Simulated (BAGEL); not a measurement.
# Si2H5SF (SMILES F[SiH2]S[SiH3]) at HF/3-21G (density fitting with qzvpp-jkfit)

Aim: the vertical singlet–triplet gap of Si2H5SF at HF/3-21G (density fitting with qzvpp-jkfit), from 2 runs. 

The calculation is run with BAGEL 1.2.2.

3 further runs of the same task are left out: 1 that didn't finish, 2 set aside as unsound or not needed. Runs told in other sessions of the task aren't counted.

## (1) The system as given

Si2H5SF has 9 atoms, charge 0, and is taken as a singlet. SMILES: `F[SiH2]S[SiH3]`. Geometry: relaxed at PBE0-D4/def2-TZVP. This is one conformer, not always the lowest.

Bond lengths: F1–Si2 1.594 Å, Si2–S3 2.123 Å, S3–Si4 2.141 Å, Si2–H5 1.481 Å, Si2–H6 1.481 Å, Si4–H7 1.485 Å, Si4–H8 1.485 Å, Si4–H9 1.481 Å. Some angles: F1–Si2–S3 106.6°, Si2–S3–Si4 97.4°, F1–Si2–H5 108.3°, F1–Si2–H6 108.3°, S3–Si2–H5 111.3°, S3–Si2–H6 111.3°, S3–Si4–H7 110.9°, S3–Si4–H8 110.9°, S3–Si4–H9 105.5°, H5–Si2–H6 110.9°.

## (2) The energy at HF/3-21G (density fitting with qzvpp-jkfit)

Contents of job.json:

```json
{ "bagel": [

{
  "title": "molecule",
  "basis": "3-21g",
  "df_basis": "qzvpp-jkfit",
  "angstrom": true,
  "geometry": [
    { "atom": "F", "xyz": [   -1.923200,    2.383400,    0.314600 ] },
    { "atom": "Si", "xyz": [   -0.638900,    1.443100,    0.227100 ] },
    { "atom": "S", "xyz": [   -1.346200,   -0.510100,   -0.209900 ] },
    { "atom": "Si", "xyz": [    0.556000,   -1.492900,   -0.229500 ] },
    { "atom": "H", "xyz": [    0.237200,    1.952600,   -0.853000 ] },
    { "atom": "H", "xyz": [    0.057400,    1.482200,    1.533800 ] },
    { "atom": "H", "xyz": [    1.232200,   -1.364200,    1.086200 ] },
    { "atom": "H", "xyz": [    1.437100,   -0.921900,   -1.279500 ] },
    { "atom": "H", "xyz": [    0.262700,   -2.914700,   -0.521000 ] }
  ]
},
{
  "title": "hf"
},
{
  "title": "print",
  "file": "orbitals.molden",
  "orbitals": true
}

]}
```

Command:

```
$ BAGEL_NUM_THREADS=1 BAGEL job.json > job.out
```

Standard output:

```text
* using 1 threads per process

  ===============================================================
  ===============================================================

  *** Geometry ***

  { "atom" : "F", "xyz" : [     -3.634321,      4.503973,      0.594508 ] },
  { "atom" : "Si", "xyz" : [     -1.207346,      2.727064,      0.429157 ] },
  { "atom" : "S", "xyz" : [     -2.543949,     -0.963949,     -0.396654 ] },
  { "atom" : "Si", "xyz" : [      1.050688,     -2.821172,     -0.433692 ] },
  { "atom" : "H", "xyz" : [      0.448243,      3.689879,     -1.611936 ] },
  { "atom" : "H", "xyz" : [      0.108470,      2.800952,      2.898462 ] },
  { "atom" : "H", "xyz" : [      2.328521,     -2.577964,      2.052621 ] },
  { "atom" : "H", "xyz" : [      2.715725,     -1.742139,     -2.417905 ] },
  { "atom" : "H", "xyz" : [      0.496431,     -5.507985,     -0.984547 ] },

  Number of auxiliary basis functions:      551

  Since a DF basis is specified, we compute 2- and 3-index integrals:
    o Being stored without compression. Storage requirement is 0.015 GB

  Number of basis functions:       58
  Number of electrons      :       58

    * METHOD: MOLECULE                             0.24

  *** RHF ***

  === Nuclear Repulsion ===
   282.7759411714

      * DIIS with orbital gradients will be used.

  === RHF iteration (3-21g) ===
      0      -1072.11089786          0.01747310           0.06
      1      -1072.20050668          0.01019576           0.06
      2      -1072.22688371          0.00093821           0.06
      3      -1072.22742178          0.00019556           0.06
      4      -1072.22745227          0.00005681           0.06
      5      -1072.22745501          0.00001677           0.06
      6      -1072.22745529          0.00000365           0.06
      7      -1072.22745530          0.00000059           0.06
      8      -1072.22745530          0.00000025           0.06
      9      -1072.22745530          0.00000006           0.06
     10      -1072.22745530          0.00000001           0.06
     11      -1072.22745530          0.00000000           0.06
    * SCF iteration converged.

    * Permanent dipole moment:
           (   -1.494760,     0.187246,    -0.087567) a.u.

    * METHOD: HF                                   0.88

    * METHOD: PRINT                                0.01

  ===============================================================
```

It took 1.3 s on 1 thread of Arm Neoverse V1, shared host; peak memory 0.1 GiB.

## (3) The triplet

Contents of calc.json:

```json
{ "bagel": [

{
  "title": "molecule",
  "basis": "3-21g",
  "df_basis": "qzvpp-jkfit",
  "angstrom": "true",
  "geometry": [
    { "atom": "F", "xyz": [      -1.923200,       2.383400,       0.314600 ] },
    { "atom": "Si", "xyz": [      -0.638900,       1.443100,       0.227100 ] },
    { "atom": "S", "xyz": [      -1.346200,      -0.510100,      -0.209900 ] },
    { "atom": "Si", "xyz": [       0.556000,      -1.492900,      -0.229500 ] },
    { "atom": "H", "xyz": [       0.237200,       1.952600,      -0.853000 ] },
    { "atom": "H", "xyz": [       0.057400,       1.482200,       1.533800 ] },
    { "atom": "H", "xyz": [       1.232200,      -1.364200,       1.086200 ] },
    { "atom": "H", "xyz": [       1.437100,      -0.921900,      -1.279500 ] },
    { "atom": "H", "xyz": [       0.262700,      -2.914700,      -0.521000 ] }
  ]
},

{
  "title": "uhf",
  "charge": 0,
  "nopen": 2
},

{
  "title": "print",
  "file": "orbitals.molden",
  "orbitals": "true"
}

]}
```

Command:

```
$ BAGEL_NUM_THREADS=1 BAGEL calc.json > calc.out
```

Standard output:

```text
* using 1 threads per process

  ===============================================================
  ===============================================================

  *** Geometry ***

  { "atom" : "F", "xyz" : [     -3.634321,      4.503973,      0.594508 ] },
  { "atom" : "Si", "xyz" : [     -1.207346,      2.727064,      0.429157 ] },
  { "atom" : "S", "xyz" : [     -2.543949,     -0.963949,     -0.396654 ] },
  { "atom" : "Si", "xyz" : [      1.050688,     -2.821172,     -0.433692 ] },
  { "atom" : "H", "xyz" : [      0.448243,      3.689879,     -1.611936 ] },
  { "atom" : "H", "xyz" : [      0.108470,      2.800952,      2.898462 ] },
  { "atom" : "H", "xyz" : [      2.328521,     -2.577964,      2.052621 ] },
  { "atom" : "H", "xyz" : [      2.715725,     -1.742139,     -2.417905 ] },
  { "atom" : "H", "xyz" : [      0.496431,     -5.507985,     -0.984547 ] },

  Number of auxiliary basis functions:      551

  Since a DF basis is specified, we compute 2- and 3-index integrals:
    o Being stored without compression. Storage requirement is 0.015 GB

  Number of basis functions:       58
  Number of electrons      :       58

    * METHOD: MOLECULE                             0.24

  *** Open-shell HF ***

  === Nuclear Repulsion ===
   282.7759411714

      * DIIS with orbital gradients will be used.

  === UHF iteration (3-21g) ===
      0      -1071.85821709          0.03539240           0.13
      1      -1071.96755739          0.02103394           0.13
      2      -1071.99365721          0.01217116           0.13
      3      -1072.00383461          0.00146330           0.13
      4      -1072.00551496          0.00038832           0.13
      5      -1072.00585677          0.00017848           0.13
      6      -1072.00602288          0.00010625           0.13
      7      -1072.00609985          0.00006432           0.13
      8      -1072.00614130          0.00002653           0.13
      9      -1072.00614562          0.00001825           0.13
     10      -1072.00614750          0.00001302           0.13
     11      -1072.00614874          0.00000832           0.13
     12      -1072.00614937          0.00000505           0.13
     13      -1072.00614956          0.00000262           0.13
     14      -1072.00614963          0.00000190           0.12
     15      -1072.00614969          0.00000092           0.12
     16      -1072.00614970          0.00000041           0.12
     17      -1072.00614970          0.00000022           0.13
     18      -1072.00614970          0.00000014           0.13
     19      -1072.00614970          0.00000007           0.13
     20      -1072.00614970          0.00000005           0.12
     21      -1072.00614970          0.00000004           0.13
     22      -1072.00614970          0.00000003           0.13
     23      -1072.00614970          0.00000001           0.13
    * SCF iteration converged.

    * S^2 (UHF) is 2.0096

    * Permanent dipole moment:
           (    0.178289,    -0.755611,    -0.120013) a.u.

    * METHOD: UHF                                  3.22

    * METHOD: PRINT                                0.01

  ===============================================================
```

Wall time 3.6 s (1 thread of Arm Neoverse V1, shared host); peak memory 0.1 GiB.

## (4) Summary of results

At HF/3-21G (density fitting with qzvpp-jkfit):

| quantity | value |
| --- | --- |
| singlet: total energy | -1072.22746 Eh |
| singlet: dipole moment | 3.84 D |
| singlet: HOMO energy | -10.66 eV |
| singlet: LUMO energy | 2.83 eV |
| singlet: HOMO–LUMO gap | 13.49 eV |
| triplet: total energy | -1072.00615 Eh |
| triplet: dipole moment | 2.00 D |
| triplet: ⟨S²⟩ | 2.010 |
| vertical energy of the triplet above the singlet | 6.022 eV |

**Reading.** At this shape the triplet lies 6.02 eV (139 kcal/mol) above the singlet.
